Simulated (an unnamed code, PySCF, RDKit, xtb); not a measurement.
# Which structure has the formula CuSi2H4Cl?, part 2 of 2

Only the formula CuSi2H4Cl is given. Aim: find the structure of lowest free energy at 298.15 K, then its properties.

xtb, the unnamed code and PySCF; isolated molecules. The steps go on from the part before.

## 12. Putting it together

Energies in kcal/mol from c889d; G adds the thermal terms to the CCSD(T)/def2-SVP + MP2/def2-TZVPP - MP2/def2-SVP energy. The columns left of the relaxed level are at the tight-binding geometries.

```
label                  SMILES     spin  GFN2-xTB  HF/STO-3G  r2SCAN-D4/def2-SVP  PBE0-D3(BJ)/def2-SVP  HF/def2-SVP  MP2/def2-SVP  CCSD(T)/def2-SVP + MP2/def2-TZVPP - MP2/def2-SVP     G  share at equilibrium     T1
c889d   [SiH3][SiH][Cu][Cl] ‡  singlet       0.0        0.0                 0.0                   0.0          0.0           0.0                                               0.0   0.0               100.0 %  0.037
c837b   [SiH3][Cu][SiH][Cl] ‡  singlet      -5.5        4.4                 7.9                   2.4         10.8           4.3                                               6.3   5.7               < 0.1 %  0.024
c693a  [SiH2][Cu][SiH2][Cl] ‡  singlet     -10.7        9.6                17.3                   8.7         14.0           9.5                                              11.1  10.6               < 0.1 %  0.029
```

‡ marks the bonded skeleton alone, with all bonds drawn single: no Lewis structure was assigned that passes a check against the bond lengths.

Lowest found: c889d, `[SiH3][SiH][Cu][Cl]` ‡, a singlet of point group Cs. Bond lengths: Cl1–Cu2 2.104 Å, Cu2–Si4 2.179 Å, Si3–Si4 2.361 Å, Si3–H5 1.497 Å, Si3–H6 1.497 Å, Si3–H7 1.491 Å, Si4–H8 1.509 Å. Angles: Cl1–Cu2–Si4 179.0°, Cu2–Si4–Si3 132.8°, Cu2–Si4–H8 127.1°, Si3–Si4–H8 100.1°, Si4–Si3–H5 107.8°, Si4–Si3–H6 107.8°, Si4–Si3–H7 111.9°, H5–Si3–H6 109.1°, H5–Si3–H7 110.1°, H6–Si3–H7 110.1°.

```xyz
8

Cl   -1.4425    4.2182   -3.6368
Cu   -1.1649    2.4567   -2.5204
Si    0.6170   -1.2061   -1.6749
Si   -0.8474    0.6235   -1.3867
H    -0.2167   -2.4428   -1.8024
H     1.4645   -1.3114   -0.4455
H     1.4800   -1.0435   -2.8795
H    -1.5677    0.1917   -0.1326
```

‡ marks the bonded skeleton alone, with all bonds drawn single: no Lewis structure was assigned that passes a check against the bond lengths.

## 13. Density, orbitals and dipole (PBE0/def2-TZVPD)

The input, input.yaml:

```yaml
basis:
  gaussian:
    orbitals: def2-TZVPD
crystal:
  periodic: [false, false, false]
  atoms:
    - symbol: Cl
      position_ang: [-1.442482, 4.218202, -3.636837]
    - symbol: Cu
      position_ang: [-1.164858, 2.456654, -2.520416]
    - symbol: Si
      position_ang: [0.617042, -1.206091, -1.674852]
    - symbol: Si
      position_ang: [-0.847368, 0.623494, -1.386682]
    - symbol: H
      position_ang: [-0.216658, -2.442804, -1.802427]
    - symbol: H
      position_ang: [1.464465, -1.311387, -0.445468]
    - symbol: H
      position_ang: [1.479962, -1.043474, -2.879542]
    - symbol: H
      position_ang: [-1.567658, 0.191739, -0.132595]
hamiltonian:
  xc: {name: PBE0}
output: {forces: true, orbitals: {seedname: orbitals}}
```

Started as:

```
dft run input.yaml --threads 2 --pin off --max-ram 4350MiB --events-out events.jsonl --progress --plain --runs-dir runs
```

Log, shortened:

```text
Warning: RAYON_NUM_THREADS=2 ignored (pool sized by the plan → 2); use --threads N
Functional definition: PBE0
  name "PBE0"
[...]
1652 factors; their error is unknown
[...]
mean field -72967.97230638 eV, -2681.5235227914 hartree, gradient 3.3e-5 eV, S^2 0.000000; 0 other end points of the search recorded, 0 dependent functions left out
[...]
reference -72967.97235630 eV, -2681.5235246259 hartree; 39, 39 occupied and 177, 177 virtual orbitals, 1652 factors
[...]
Atom 3 at    -0.847368     0.623494    -1.386682 Å, force    -0.015682    -0.114073     0.115267 eV/Å
Atom 4 at    -0.216658    -2.442804    -1.802427 Å, force     0.070867     0.123458     0.013203 eV/Å
Atom 5 at     1.464465    -1.311387    -0.445468 Å, force    -0.085120     0.018173    -0.112346 eV/Å
Atom 6 at     1.479962    -1.043474    -2.879542 Å, force    -0.080521    -0.020652     0.116920 eV/Å
Atom 7 at    -1.567658     0.191739    -0.132595 Å, force     0.056407     0.045650    -0.108547 eV/Å
Dipole moment:     0.288971    -1.287995     0.711944 e Å
```

Wall time 13 s (2 threads of Arm Neoverse V2, shared host); peak memory 0.76 GiB.

## 14. Frequencies after a tight-binding relaxation (GFN2-xTB)

The input, start.xyz:

```xyz
8
c889d
Cl    -1.442482     4.218202    -3.636837
Cu    -1.164858     2.456654    -2.520416
Si     0.617042    -1.206091    -1.674852
Si    -0.847368     0.623494    -1.386682
H     -0.216658    -2.442804    -1.802427
H      1.464465    -1.311387    -0.445468
H      1.479962    -1.043474    -2.879542
H     -1.567658     0.191739    -0.132595
```

Started as:

```
xtb start.xyz --gfn 2 --ohess tight
```

Log, shortened:

```text
[...]
         ::                     SUMMARY                     ::
         :::::::::::::::::::::::::::::::::::::::::::::::::::::
         :: total energy             -13.962785905067 Eh    ::
         :: gradient norm              0.000286956796 Eh/a0 ::
         :: HOMO-LUMO gap              1.110927311935 eV    ::
         ::.................................................::
         :: SCC energy               -14.010381562823 Eh    ::
         :: -> isotropic ES            0.053844761354 Eh    ::
         :: -> anisotropic ES         -0.004411122723 Eh    ::
         :: -> anisotropic XC         -0.036122715808 Eh    ::
         :: -> dispersion             -0.005649567201 Eh    ::
         :: repulsion energy           0.047595657755 Eh    ::
         :: add. restraining           0.000000000000 Eh    ::
         :: total charge               0.000000000921 e     ::
         :::::::::::::::::::::::::::::::::::::::::::::::::::::
[...]
          | TOTAL ENERGY              -13.962785905076 Eh   |
          | TOTAL ENTHALPY            -13.921090360419 Eh   |
          | TOTAL FREE ENERGY         -13.965712847971 Eh   |
          | GRADIENT NORM               0.000287072669 Eh/α |
[...]
```

## 15. Electronic excitations (TD-CAM-B3LYP/def2-SVPD)

An in-house driver calls PySCF's response routines at TD-CAM-B3LYP/def2-SVPD; it has no typed input.

Log:

```text
coarse grid: 36472 points
cycle   1  E = -2681.2344057036  dE = -6.374e-02  |g| = 1.889e+00  |ddm| = 3.281e+00
cycle   2  E = -2680.6415150021  dE =  5.929e-01  |g| = 2.408e+00  |ddm| = 5.468e+00
cycle   3  E = -2681.6847748197  dE = -1.043e+00  |g| = 3.324e-01  |ddm| = 4.170e+00
cycle   4  E = -2681.6996584014  dE = -1.488e-02  |g| = 8.167e-02  |ddm| = 3.899e-01
cycle   5  E = -2681.7013099643  dE = -1.652e-03  |g| = 1.674e-02  |ddm| = 1.216e-01
cycle   6  E = -2681.7013785443  dE = -6.858e-05  |g| = 1.199e-02  |ddm| = 3.526e-02
cycle   7  E = -2681.7014060758  dE = -2.753e-05  |g| = 4.889e-03  |ddm| = 2.194e-02
cycle   8  E = -2681.7014115467  dE = -5.471e-06  |g| = 6.514e-04  |ddm| = 1.197e-02
final grid: 70128 points
cycle   9  E = -2681.7014018129  dE =  1.970e-08  |g| = 1.476e-03  |ddm| = 2.549e-03
cycle  10  E = -2681.7014002351  dE =  1.578e-06  |g| = 3.700e-03  |ddm| = 5.025e-03
cycle  11  E = -2681.7014021558  dE = -1.921e-06  |g| = 8.223e-05  |ddm| = 3.417e-03
cycle  12  E = -2681.7014021635  dE = -7.677e-09  |g| = 5.262e-05  |ddm| = 2.784e-04
cycle  13  E = -2681.7014021659  dE = -2.427e-09  |g| = 1.393e-05  |ddm| = 2.319e-04
cycle  14  E = -2681.7014021660  dE = -6.230e-11  |g| = 5.997e-06  |ddm| = 3.405e-05
converged SCF energy = -2681.7014021660

Static polarisability (au): isotropic 104.388, principal 74.548 86.932 151.684

Singlet excitations
state   eV       nm        f      main configurations
  1   2.3003    539.0   0.00298   H-2->L 0.45, H-3->L 0.41, H->L 0.12
  2   2.4938    497.2   0.00141   H->L 0.69, H-6->L 0.13, H-2->L 0.13
  3   2.8878    429.3   0.00140   H-3->L 0.51, H-2->L 0.35
  4   3.0827    402.2   0.09906   H-1->L 0.94
  5   3.2229    384.7   0.00193   H-4->L 0.91
  6   3.2233    384.6   0.00079   H-5->L 0.92
  7   3.9280    315.6   0.00085   H-6->L 0.81, H->L 0.12
  8   4.3933    282.2   0.00062   H-8->L 0.86

Triplet excitations (Tamm-Dancoff, eV): 1.7466 2.2651 2.3523
```

The roots found:

```
excited state  energy (eV)  strength
            1        2.300    0.0030
            2        2.494    0.0014
            3        2.888    0.0014
            4        3.083    0.0991
            5        3.223    0.0019
            6        3.223    0.0008
            7        3.928    0.0008
            8        4.393    0.0006
```

## 16. NMR shieldings (GIAO PBE0/pcSseg-1)

An in-house driver calls PySCF's response routines at GIAO PBE0/pcSseg-1; it has no typed input.

Log:

```text
coarse grid: 36472 points
cycle   1  E = -2678.7364191412  dE =  2.033e+00  |g| = 5.091e+00  |ddm| = 3.194e+00
cycle   2  E = -2667.8530897461  dE =  1.088e+01  |g| = 1.018e+01  |ddm| = 7.638e+00
cycle   3  E = -2680.6826115601  dE = -1.283e+01  |g| = 2.416e+00  |ddm| = 6.752e+00
cycle   4  E = -2680.9135073103  dE = -2.309e-01  |g| = 1.108e+00  |ddm| = 2.292e+00
cycle   5  E = -2681.2674862502  dE = -3.540e-01  |g| = 1.633e-01  |ddm| = 1.468e+00
cycle   6  E = -2681.2669358693  dE =  5.504e-04  |g| = 2.119e-01  |ddm| = 3.515e-01
cycle   7  E = -2681.2737579584  dE = -6.822e-03  |g| = 2.336e-02  |ddm| = 1.705e-01
cycle   8  E = -2681.2739056578  dE = -1.477e-04  |g| = 6.595e-03  |ddm| = 3.771e-02
cycle   9  E = -2681.2739179703  dE = -1.231e-05  |g| = 4.053e-03  |ddm| = 1.111e-02
cycle  10  E = -2681.2739203394  dE = -2.369e-06  |g| = 7.375e-04  |ddm| = 3.399e-03
final grid: 70128 points
cycle  11  E = -2681.2739409803  dE =  4.971e-07  |g| = 2.679e-03  |ddm| = 1.797e-03
cycle  12  E = -2681.2739315550  dE =  9.425e-06  |g| = 1.061e-02  |ddm| = 5.466e-03
cycle  13  E = -2681.2739416477  dE = -1.009e-05  |g| = 1.176e-04  |ddm| = 4.313e-03
cycle  14  E = -2681.2739416502  dE = -2.530e-09  |g| = 1.530e-05  |ddm| = 1.120e-04
cycle  15  E = -2681.2739416504  dE = -2.196e-10  |g| = 8.995e-06  |ddm| = 5.580e-05
converged SCF energy = -2681.2739416504

GIAO shielding tensors (ppm)
atom      isotropic    diamagn.    paramagn.     s11        s22        s33       span
  0 Cl     863.840    1147.777    -283.937    694.045    935.547    961.927    267.882
  1 Cu     493.082    2403.136   -1910.054   -151.415    337.788   1292.874   1444.289
  2 Si     435.286     879.709    -444.423    410.161    432.709    462.990     52.829
  3 Si    -309.152     879.348   -1188.500  -1217.524   -187.131    477.200   1694.724
  4 H       27.128      27.962      -0.834     24.253     25.203     31.927      7.675
  5 H       27.127      28.680      -1.553     24.252     25.202     31.928      7.676
  6 H       26.986      28.093      -1.107     23.994     26.184     30.779      6.785
  7 H       19.117      29.082      -9.965     10.986     22.412     23.953     12.968
```

Isotropic shieldings (absolute, not shifts):

```
atoms  shielding (ppm)
  Cl1            863.8
  Cu2            493.1
  Si3            435.3
  Si4           -309.2
   H5            27.13
   H6            27.13
   H7            26.99
   H8            19.12
```

## 17. The cation at the same geometry (PBE0/def2-TZVPD)

The input, input.yaml:

```yaml
crystal:
  periodic: [false, false, false]
  atoms:
    - {symbol: Cl, position_ang: [-1.442482, 4.218202, -3.636837]}
    - {symbol: Cu, position_ang: [-1.164858, 2.456654, -2.520416]}
    - {symbol: Si, position_ang: [0.617042, -1.206091, -1.674852]}
    - {symbol: Si, position_ang: [-0.847368, 0.623494, -1.386682]}
    - {symbol: H, position_ang: [-0.216658, -2.442804, -1.802427]}
    - {symbol: H, position_ang: [1.464465, -1.311387, -0.445468]}
    - {symbol: H, position_ang: [1.479962, -1.043474, -2.879542]}
    - {symbol: H, position_ang: [-1.567658, 0.191739, -0.132595]}
basis:
  gaussian: {orbitals: def2-TZVPD}
magnetization: {spin_polarized: true, initial_magnetization: 1}
total_charge: 1
hamiltonian: {xc: pbe0}
```

Started as:

```
dft run input.yaml --threads 2 --pin off --max-ram 4350MiB --events-out events.jsonl --progress --plain --runs-dir runs
```

Log, shortened:

```text
Warning: RAYON_NUM_THREADS=2 ignored (pool sized by the plan → 2); use --threads N
[... 2 set-up lines as earlier in the session ...]
[...]
1652 factors; their error is unknown
[...]
mean field -72958.73881156 eV, -2681.1841981155 hartree, gradient 4.3e-6 eV, S^2 0.757294; 6 other end points of the search recorded, 0 dependent functions left out
reference -72958.73886862 eV, -2681.1842002125 hartree; 39, 38 occupied and 177, 178 virtual orbitals, 1652 factors
Total energy: -72958.73886862 eV, -2681.1842002125 hartree
```

Wall time 76 s (2 threads of Arm Neoverse V2, shared host); peak memory 1.4 GiB.

Difference from the parent: 9.23 eV.

## 18. The anion at the same geometry (PBE0/def2-TZVPD)

input.yaml, as its differences from that of step 17:

```diff
@@ -13,4 +13,5 @@
   gaussian: {orbitals: def2-TZVPD}
+total_charge: -1
 magnetization: {spin_polarized: true, initial_magnetization: 1}
-total_charge: 1
 hamiltonian: {xc: pbe0}
+scf: {lower_state_search: "off"}
```

Started as:

```
dft run input.yaml --threads 2 --pin off --max-ram 4350MiB --events-out events.jsonl --progress --plain --runs-dir runs
```

Log, shortened:

```text
Warning: RAYON_NUM_THREADS=2 ignored (pool sized by the plan → 2); use --threads N
[... 2 set-up lines as earlier in the session ...]
[...]
1652 factors; their error is unknown
[...]
mean field -72970.69357126 eV, -2681.6235274313 hartree, gradient 3.5e-6 eV, S^2 0.756989; 0 other end points of the search recorded, 0 dependent functions left out
reference -72970.69362133 eV, -2681.6235292713 hartree; 40, 39 occupied and 176, 177 virtual orbitals, 1652 factors
Total energy: -72970.69362133 eV, -2681.6235292713 hartree
Checks for a lower state left out: stability, starts, cluster_reference, orbital_swaps, neighbouring_geometries, increment
```

It took 12 s on 2 threads of Arm Neoverse V2, shared host; peak memory 0.86 GiB.

Parent less the species with the added electron: 2.72 eV.

## 19. The triplet at the same geometry (PBE0/def2-TZVPD)

input.yaml, as its differences from that of step 18:

```diff
@@ -12,6 +12,8 @@
 basis:
-  gaussian: {orbitals: def2-TZVPD}
-total_charge: -1
-magnetization: {spin_polarized: true, initial_magnetization: 1}
-hamiltonian: {xc: pbe0}
-scf: {lower_state_search: "off"}
+  gaussian:
+    orbitals: def2-TZVPD
+magnetization:
+  spin_polarized: true
+  initial_magnetization: 2
+hamiltonian:
+  xc: {name: PBE0}
```

Started as:

```
dft run input.yaml --threads 2 --pin off --max-ram 4350MiB --events-out events.jsonl --progress --plain --runs-dir runs
```

Log, shortened:

```text
Warning: RAYON_NUM_THREADS=2 ignored (pool sized by the plan → 2); use --threads N
[... 2 set-up lines as earlier in the session ...]
[...]
1652 factors; their error is unknown
[...]
mean field -72966.41246673 eV, -2681.4661997416 hartree, gradient 1.1e-5 eV, S^2 2.008348; 6 other end points of the search recorded, 0 dependent functions left out
reference -72966.41251832 eV, -2681.4662016375 hartree; 40, 38 occupied and 176, 178 virtual orbitals, 1652 factors
Total energy: -72966.41251832 eV, -2681.4662016375 hartree
```

Wall time 67 s (2 threads of Arm Neoverse V2, shared host); peak memory 1.4 GiB.

It lies 1.56 eV above the singlet.

## 20. Results

This closing draws on all 2 parts.

| quantity | value |
| --- | --- |
| lowest structure found | [SiH3][SiH][Cu][Cl] ‡, singlet, Cs |
| next finalist | [SiH3][Cu][SiH][Cl] ‡, singlet, 5.7 kcal/mol higher in G |
| share at equilibrium, among the finalists | 100.0 % |
| funnel | 23 starts, 16 minima at GFN2-xTB, 10 screening runs, 5 relaxed, 3 ranked |
| harmonic wavenumbers, lowest and highest (PBE0-D3(BJ)/def2-SVP) | 38 and 2258 cm⁻¹ |
| rotational constants, same geometry | 0.3993, 0.02322, 0.02212 cm⁻¹ |
| dipole moment (PBE0/def2-TZVPD) | 7.20 D |
| HOMO energy (PBE0/def2-TZVPD) | -7.38 eV |
| LUMO energy (PBE0/def2-TZVPD) | -4.32 eV |
| HOMO–LUMO gap (PBE0/def2-TZVPD) | 3.06 eV |
| lowest excitation (TD-CAM-B3LYP/def2-SVPD) | 2.30 eV (f = 0.003) |
| lowest triplet excitation, same level, Tamm-Dancoff | 1.75 eV |
| vertical ionisation energy | 9.23 eV |
| vertical electron affinity | 2.72 eV |
| vertical triplet less singlet | +1.56 eV |

**Reading.** `[SiH3][SiH][Cu][Cl]` ‡ comes out lowest. The margin of 5.7 kcal/mol over the next finalist is beyond the usual error of the last level; it says nothing of structures that weren't ranked. HF/STO-3G, r2SCAN-D4/def2-SVP, PBE0-D3(BJ)/def2-SVP, HF/def2-SVP and MP2/def2-SVP already put its bonding pattern lowest among the structures in one piece; GFN2-xTB favours the singlet [SiH3][Si]([Cl])[CuH] ‡ (c798b, not a finalist). A large T1 diagnostic among the finalists warns that one reference determinant may not suffice. It concerns: the winner; the finalist [SiH3][Cu][SiH][Cl] ‡ (singlet); the finalist [SiH2][Cu][SiH2][Cl] ‡ (singlet). One minimum inside the window was never screened. The search is not exhaustive (a finite list of starts, one conformer a finalist), so a lower isomer can't be ruled out. Patterns outside the rules of the enumeration were met only by chance.

‡ marks the bonded skeleton alone, with all bonds drawn single: no Lewis structure was assigned that passes a check against the bond lengths.
